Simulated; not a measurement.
# ScTiSe4: one candidate of a structure search, part 3 of 3

Aim: relax a trial structure of ScTiSe4 and see where it ends.

DFT PBE, scalar-relativistic, plane waves, PAW. The steps go on from the part before.

## 6. Changing settings: xc rpbe, scf.algorithm density_mixing

Contents of input.yaml:

```yaml
crystal:
  lattice:
    - [4.7039160089, 0.0, 0.0]
    - [-2.3519580045, 4.073710761, 0.0]
    - [0.0, 0.0, 6.3871876684]
  atoms:
    - { symbol: Sc, position: [0.0, 0.0, 0.5] }
    - { symbol: Ti, position: [0.0, 0.0, 0.0], spin: 1.0 }
    - { symbol: Se, position: [0.3333333333, 0.6666666667, 0.2415960954] }
    - { symbol: Se, position: [0.3333333333, 0.6666666667, 0.7584039046] }
    - { symbol: Se, position: [0.6666666667, 0.3333333333, 0.7584039046] }
    - { symbol: Se, position: [0.6666666667, 0.3333333333, 0.2415960954] }
basis:
  ecutwfc: 420
kpoints:
  mp_grid: { grid: [12, 12, 6] }
hamiltonian:
  xc: rpbe
scf:
  occupations: { method: gaussian, width: 0.1 }
  algorithm: density_mixing
output:
  forces: true
  eigenvalues: true
  stress: true
magnetization:
  spin_polarized: true
```

Command:

```bash
$ dft run input.yaml --threads 1 --pin off --max-ram 2560MiB --backend cpu --events-out ev --progress --plain --runs-dir out
```

Standard output:

```text
Warning: RAYON_NUM_THREADS=1 ignored (pool sized by the plan → 1); use --threads N
Engine: dft, x86_64-unknown-linux-gnu
Pseudopotentials: kind: paw
Pseudopotential: Sc, paw, valence charge 11, recommended cutoff 420 eV (normal), Sc.paw
Pseudopotential: Ti, paw, valence charge 12, recommended cutoff 420 eV (normal), Ti.paw
Pseudopotential: Se, paw, valence charge 16, recommended cutoff 420 eV (normal), Se.paw
Functional definition: RPBE
  parameter kappa = 0.804
  parameter beta = 0.06672455060314922
  exchange = rpbe_x(kappa = kappa, mu = beta*pi^2/3)
  correlation = pbe_c(beta = beta)
Crystal: 6 atoms, lattice volume = 122.394 Å³
Basis set: ecut = 420 eV, 2391 PW (Γ), exchange–correlation on 64×64×90 points (8 copies of the dense FFT grid, shifted against one another)
Bands: 53, of which v1, the nominal top of the filled ones, is band 44 counted from 1 (43 counted from 0)
Symmetry: 24 space group operations
Space group: P6/mmm (ITA 191), of the structure as read, at distance tolerance 5.0e-5 Å
Magnetic group: BNS 191.233 (UNI 1463), of the structure as read, at distance tolerance 5.0e-5 Å
k-points: 76 of 864
Non-local potential: Sc, projectors of the file, l = 0: 3, l = 1: 2, l = 2: 3, l = 3: 1
Non-local potential: Ti, projectors of the file, l = 0: 3, l = 1: 2, l = 2: 3, l = 3: 1
Non-local potential: Se, projectors of the file, l = 0: 2, l = 1: 2, l = 2: 3, l = 3: 1
PAW form: soft (Blöchl's): semilocal exchange-correlation on the pseudo side does not see the compensation charge
PAW frozen core: Sc, regenerated for the run's functional, and the local potential with it (the file was generated under x = pbe(κ = 0.804, μ = 0.2195149727645171), c = pbe(β = 0.06672455060314922))
PAW frozen core: Ti, regenerated for the run's functional, and the local potential with it (the file was generated under x = pbe(κ = 0.804, μ = 0.2195149727645171), c = pbe(β = 0.06672455060314922))
PAW frozen core: Se, regenerated for the run's functional, and the local potential with it (the file was generated under x = pbe(κ = 0.804, μ = 0.2195149727645171), c = pbe(β = 0.06672455060314922))
PAW one-centre angular grid: Sc, 590 points (default); XC on 64 Gauss nodes
PAW one-centre angular grid: Ti, 590 points (default); XC on 64 Gauss nodes
PAW one-centre angular grid: Se, 590 points (default); XC on 64 Gauss nodes
Initial density: superposition of atomic densities (chi_scale 0.1, normalization cell, long waves kept (reshape's long-wave potential 0.01 eV rms))
Starting moments: Σ|m| = 1 μB on 1 of 6 sites
Initial wavefunctions: pseudopotential atomic-orbital guess
Functional: x = rpbe, c = pbe(β = 0.06672455060314922)
SCF iter   1: F=—  HF=-26547.715608 eV  |F-HF|=—  |Δ(HF+E_count)|=         —  Δρ=4.79e-2 (↑4.23e-2 ↓4.79e-2)  dr2=2.48e1  dr2_m=5.61e-2  M=0.475 μB ∫|m|=0.940 μB  β_m=0.30  ethr=3.10e-3  ⟨swp⟩=5.9  Hψ=24652  notcnv=0
Mixer restart at iter 1: flushing history
preconditioner: auto → Kerker (q_TF=auto, 2.577 Å⁻¹)  [metal: Δε(μ)=0.007 eV  Ē_g=6.530 eV  σ=0.100 eV  W_gap=0.04  n_scr=34 (ndim 8)  ℏωp=18.7 eV  f_vac=0.000  D(μ)=5.25/eV (n_scr^D=40)]
spin=Collinear: Kerker preconditioning applied to the charge; magnetization (m = ρ↑ − ρ↓) channel mixes plain (no charge-response kernel on spin).
SCF iter   2: F=—  HF=-26545.859246 eV  |F-HF|=—  |Δ(HF+E_count)|=    1.86e0  Δρ=1.94e-2 (↑1.94e-2 ↓1.64e-2)  dr2=2.44e0  dr2_m=1.85e-2  M=0.744 μB ∫|m|=1.080 μB  β_m=0.31  ethr=3.10e-3  ⟨swp⟩=2.6  Hψ=16147  notcnv=0  defer=373
SCF iter   3: F=—  HF=-26545.843176 eV  |F-HF|=—  |Δ(HF+E_count)|=   1.61e-2  Δρ=1.41e-2 (↑1.41e-2 ↓1.18e-2)  dr2=1.27e0  dr2_m=1.21e-2  M=0.747 μB ∫|m|=1.079 μB  β_m=0.66  ethr=2.80e-3  ⟨swp⟩=2.0  Hψ=9357  notcnv=0  defer=376
SCF iter   4: F=—  HF=-26545.567684 eV  |F-HF|=—  |Δ(HF+E_count)|=   2.75e-1  Δρ=3.47e-3 (↑2.86e-3 ↓3.47e-3)  dr2=3.91e-2  dr2_m=2.23e-3  M=0.839 μB ∫|m|=1.135 μB  β_m=0.78  ethr=1.46e-3  ⟨swp⟩=2.7  Hψ=12438  notcnv=0  defer=332
SCF iter   5: F=—  HF=-26545.593994 eV  |F-HF|=—  |Δ(HF+E_count)|=   2.63e-2  Δρ=1.84e-3 (↑1.12e-3 ↓1.84e-3)  dr2=1.37e-2  dr2_m=8.35e-4  M=0.894 μB ∫|m|=1.165 μB  β_m=0.89  ethr=4.50e-5  ⟨swp⟩=2.1  Hψ=14191  notcnv=0  defer=328
SCF iter   6: F=—  HF=-26545.593659 eV  |F-HF|=—  |Δ(HF+E_count)|=   3.35e-4  Δρ=1.87e-3 (↑1.87e-3 ↓5.42e-4)  dr2=7.18e-3  dr2_m=8.03e-4  M=0.953 μB ∫|m|=1.216 μB  β_m=0.89  ethr=1.57e-5  ⟨swp⟩=2.0  Hψ=15636  notcnv=0  defer=329
SCF iter   7: F=—  HF=-26545.596237 eV  |F-HF|=—  |Δ(HF+E_count)|=   2.58e-3  Δρ=1.04e-3 (↑1.04e-3 ↓3.63e-4)  dr2=2.43e-3  dr2_m=3.19e-4  M=0.966 μB ∫|m|=1.231 μB  β_m=0.94  ethr=8.25e-6  ⟨swp⟩=2.0  Hψ=10222  notcnv=0  defer=327
SCF iter   8: F=—  HF=-26545.596343 eV  |F-HF|=—  |Δ(HF+E_count)|=   1.06e-4  Δρ=2.11e-4 (↑7.89e-5 ↓2.11e-4)  dr2=1.41e-4  dr2_m=7.80e-6  M=0.973 μB ∫|m|=1.240 μB  β_m=0.85  ethr=2.80e-6  ⟨swp⟩=2.0  Hψ=14727  notcnv=0  defer=328
SCF iter   9: F=—  HF=-26545.596329 eV  |F-HF|=—  |Δ(HF+E_count)|=   1.41e-5  Δρ=1.12e-4 (↑4.92e-5 ↓1.12e-4)  dr2=6.19e-5  dr2_m=1.45e-6  M=0.976 μB ∫|m|=1.244 μB  β_m=0.89  ethr=1.62e-7  ⟨swp⟩=2.0  Hψ=14381  notcnv=0  defer=327
SCF iter  10: F=—  HF=-26545.596326 eV  |F-HF|=—  |Δ(HF+E_count)|=   2.42e-6  Δρ=3.58e-5 (↑3.58e-5 ↓1.93e-5)  dr2=5.91e-6  dr2_m=1.41e-7  M=0.977 μB ∫|m|=1.247 μB  β_m=0.95  ethr=7.11e-8  ⟨swp⟩=2.3  Hψ=11568  notcnv=0  defer=326
SCF iter  11: F=—  HF=-26545.596327 eV  |F-HF|=—  |Δ(HF+E_count)|=   6.59e-7  Δρ=7.39e-6 (↑6.55e-6 ↓7.39e-6)  dr2=2.06e-7  dr2_m=2.60e-8  M=0.977 μB ∫|m|=1.247 μB  β_m=0.97  ethr=6.79e-9  ⟨swp⟩=2.0  Hψ=9971  notcnv=0  defer=326
SCF iter  12: F=—  HF=-26545.596327 eV  |F-HF|=—  |Δ(HF+E_count)|=   3.61e-8  Δρ=4.25e-6 (↑4.25e-6 ↓3.36e-6)  dr2=1.17e-7  dr2_m=3.48e-9  M=0.978 μB ∫|m|=1.247 μB  β_m=0.99  ethr=2.37e-10  ⟨swp⟩=2.0  Hψ=13496  notcnv=0  defer=326
SCF iter  13: F=—  HF=-26545.596327 eV  |F-HF|=—  |Δ(HF+E_count)|=   8.36e-9  Δρ=2.18e-6 (↑2.18e-6 ↓9.47e-7)  dr2=1.93e-8  dr2_m=1.19e-9  M=0.978 μB ∫|m|=1.247 μB  β_m=0.93  ethr=1.35e-10  ⟨swp⟩=2.0  Hψ=9063  notcnv=0  defer=326
SCF iter  14: F=-26545.596327 eV  HF=-26545.596327 eV  |F-HF|=1.75e-9  |Δ(HF+E_count)|=  2.11e-10  Δρ=4.85e-7 (↑4.85e-7 ↓2.89e-7)  dr2=2.01e-9  dr2_m=1.57e-11  M=0.978 μB ∫|m|=1.247 μB  ethr=2.22e-11  ⟨swp⟩=6.8  Hψ=24188  notcnv=0
SCF 1 converged in 14 iterations: F = -26545.596327 eV  dr2 = 2.01e-9
SCF converged after 14 iterations
Magnetization: 0.9776 μB (43.9888 up, 43.0112 down)
Absolute magnetization: 1.2432 μB (∫|ρ↑−ρ↓|, with the PAW one-centre terms)
Spin contamination: 0.0825 ħ² per cell (⟨S²⟩ above its minimum at these occupations)
Per-site moments (μB) at R_I (Å): [(-0.005918014222862719, 1.310924338018042), (0.9357803981106347, 1.2884816820183287), (-0.02024709901719631, 1.12027045927166), (-0.02024709901719647, 1.12027045927166), (-0.02024709901719649, 1.12027045927166), (-0.02024709901719653, 1.12027045927166)]
Free energy (F): -26545.596327 eV
Harris-Foulkes:  -26545.596327 eV  (|F-HF|=1.75e-9)
Internal energy: -26545.578109 eV  (E = F + TS)
E sigma→0 (E₀):  -26545.587218 eV
Entropy (-TS):   -0.018218 eV (-3.036 meV/atom)
Fermi energy:    12.023338 eV
--- Per-component energies (eV) ---
  E_band       = -1670.690160
  E_kinetic    = 1003.672395
  E_local      = -10334.327358  (includes V_loc(G=0)·N_el)
  E_nonlocal   = -2293.913241
  E_hartree    = 5002.402009
  E_xc         = -620.134822
  E_vxc        = -644.134607  (∫ρ·V_xc dr)
  E_paw        = -9680.524319  (= ΣΔE_a)
  E_vpaw       = 593.210363  (= ΣTr[D̂ρ^β])
  E_aug_tail   = -0.002184  (compensation charges beyond the density's cutoff)
  E_ewald      = -9621.547825
  E_core_change = -1.202764  (= ΣΔE_core)
  E_smearing   = -0.018218  (= −TS)
  E_closure    = -0.000000  (closes the sum)
  Σ components = -26545.596327   (vs F -26545.596327, Δ=0.00e0)
--- Forces (eV/Å), atoms counted from 1 ---
  atom   1  Sc     0.00000000    -0.00000000     0.00000000
  atom   2  Ti    -0.00000000     0.00000000     0.00000000
  atom   3  Se     0.00000000     0.00000000     0.01789049
  atom   4  Se    -0.00000000     0.00000000    -0.01789049
  atom   5  Se     0.00000000    -0.00000000    -0.01789049
  atom   6  Se     0.00000000    -0.00000000     0.01789049
  max |Σ_I F_I| component: 1.39e-17 eV/Å
--- Stress (GPa, compression-positive) ---
        2.097955      -0.000000       0.000000
       -0.000000       2.097955       0.000000
        0.000000       0.000000       2.380905
  P = ⅓ Tr σ = 2.1923 GPa (21.923 kbar)
--- Band table (eV; the first three rows and the last of 152) ---
  k-point 0 ↑: bands = ["-46.2494", "-38.8393", "-36.3836", "-36.3836", "-36.3835", "-36.3835", "-36.3698", "-36.3698", "-36.3696", "-36.3696", "-36.3192", "-36.3192", "-36.3175", "-36.3175", "-36.3117", "-36.3117", "-36.3102", "-36.3102", "-36.3038", "-36.2976", "-36.2880", "-36.2817", "-22.4863", "-22.4863", "-22.3518", "-17.3900", "-17.3900", "-17.3238", "-3.8483", "-2.6713", "0.4460", "1.4936", "4.9872", "6.1755", "6.1755", "7.5316", "7.5316", "9.3356", "9.4958", "9.4958", "9.9090", "9.9090", "10.3836", "10.7929", "11.7401", "11.7401", "13.2171", "13.2171", "13.5709", "13.5717", "13.5717", "13.8896", "14.2005"]
  k-point 1 ↑: bands = ["-46.2494", "-38.8393", "-36.3836", "-36.3836", "-36.3835", "-36.3835", "-36.3698", "-36.3698", "-36.3696", "-36.3696", "-36.3191", "-36.3191", "-36.3175", "-36.3175", "-36.3116", "-36.3116", "-36.3103", "-36.3103", "-36.3035", "-36.2980", "-36.2877", "-36.2821", "-22.4863", "-22.4863", "-22.3515", "-17.3901", "-17.3901", "-17.3245", "-3.7876", "-2.7690", "0.5000", "1.4095", "5.2597", "6.2408", "6.2408", "7.4065", "7.4065", "9.5237", "9.5237", "9.5791", "9.8825", "9.8825", "9.9117", "10.6728", "11.8841", "11.8841", "13.2801", "13.2801", "13.4614", "13.4808", "13.5271", "13.5271", "14.3195"]
  k-point 2 ↑: bands = ["-46.2494", "-38.8393", "-36.3836", "-36.3836", "-36.3835", "-36.3835", "-36.3697", "-36.3697", "-36.3697", "-36.3697", "-36.3188", "-36.3188", "-36.3178", "-36.3178", "-36.3114", "-36.3114", "-36.3105", "-36.3105", "-36.3026", "-36.2988", "-36.2868", "-36.2830", "-22.4863", "-22.4863", "-22.3508", "-17.3901", "-17.3901", "-17.3259", "-3.6176", "-3.0103", "0.6502", "1.2009", "6.0185", "6.4262", "6.4262", "7.1105", "7.1105", "8.5730", "9.5996", "9.5996", "9.8092", "9.8092", "10.2511", "11.0358", "12.1940", "12.1940", "12.4717", "12.7780", "13.4089", "13.4089", "13.4591", "13.4591", "14.4460"]
  k-point 75 ↓: bands = ["-45.4178", "-38.8551", "-36.3955", "-36.3954", "-36.3813", "-36.3813", "-36.3813", "-36.3813", "-36.3653", "-36.3652", "-36.3221", "-36.3214", "-36.3177", "-36.3177", "-36.3170", "-36.3170", "-36.3132", "-36.3126", "-36.2960", "-36.2960", "-36.2935", "-36.2935", "-21.7318", "-21.7318", "-21.3424", "-17.4085", "-17.4085", "-17.3475", "-1.8457", "-1.8457", "-1.6309", "-1.6309", "5.1512", "5.3258", "8.5223", "8.5223", "8.9519", "8.9519", "9.4714", "9.4714", "9.6649", "9.6649", "12.4963", "12.6461", "13.0576", "13.0576", "13.1652", "13.1652", "14.0397", "14.0397", "14.0878", "14.0878", "14.1989"]
```

Wall time 2.3 min (1 thread of Intel Xeon at 2.50GHz (Skylake/Cascade Lake), shared host); peak memory 0.93 GiB.

| run | ending | energy change | pressure (GPa) | gap (eV) | abs. moment (μB) | force (eV/Å) | cycles | time |
| --- | --- | --- | --- | --- | --- | --- | --- | --- |
| step 5 | converged | - | 0.0 | 0.00 | 1.15 | 0.00 | - | 12 min |
| variant | converged | not comparable | 2.2 | 0.00 | 1.24 | 0.02 | 14 | 2.3 min |

A change of functional puts the total energy on another scale; the pressure goes from 0.0 to 2.2 GPa and the absolute moment goes from 1.15 to 1.24 μB. At this fixed cell a higher pressure means that this functional prefers a larger volume than the reference.

## 7. Results

What follows sums up all 3 parts. Changes of volume or cell count from the first structure of part 1.

| quantity | value |
| --- | --- |
| symmetry at the end (tolerance 0.05 Å) | space group P6/mmm (No. 191) |
| conventional cell | a = 4.704 Å, b = 4.704 Å, c = 6.387 Å, α = 90.00°, β = 90.00°, γ = 120.00° |
| volume | 20.40 Å³/atom |
| energy over the elements | -0.20 eV/atom |
| gap on the mesh | none (metal) |
| total moment | 0.93 μB/cell |

In words: The space group P6/mmm (No. 191) is kept, and the volume per atom shrinks by 24.6 % from the first guess. It lies below the elements, which doesn't yet make it stable: competing phases were not computed in this session. No finished test with a distortion of lower symmetry is shown, so the end may be a saddle point. Other magnetic orders were not searched.
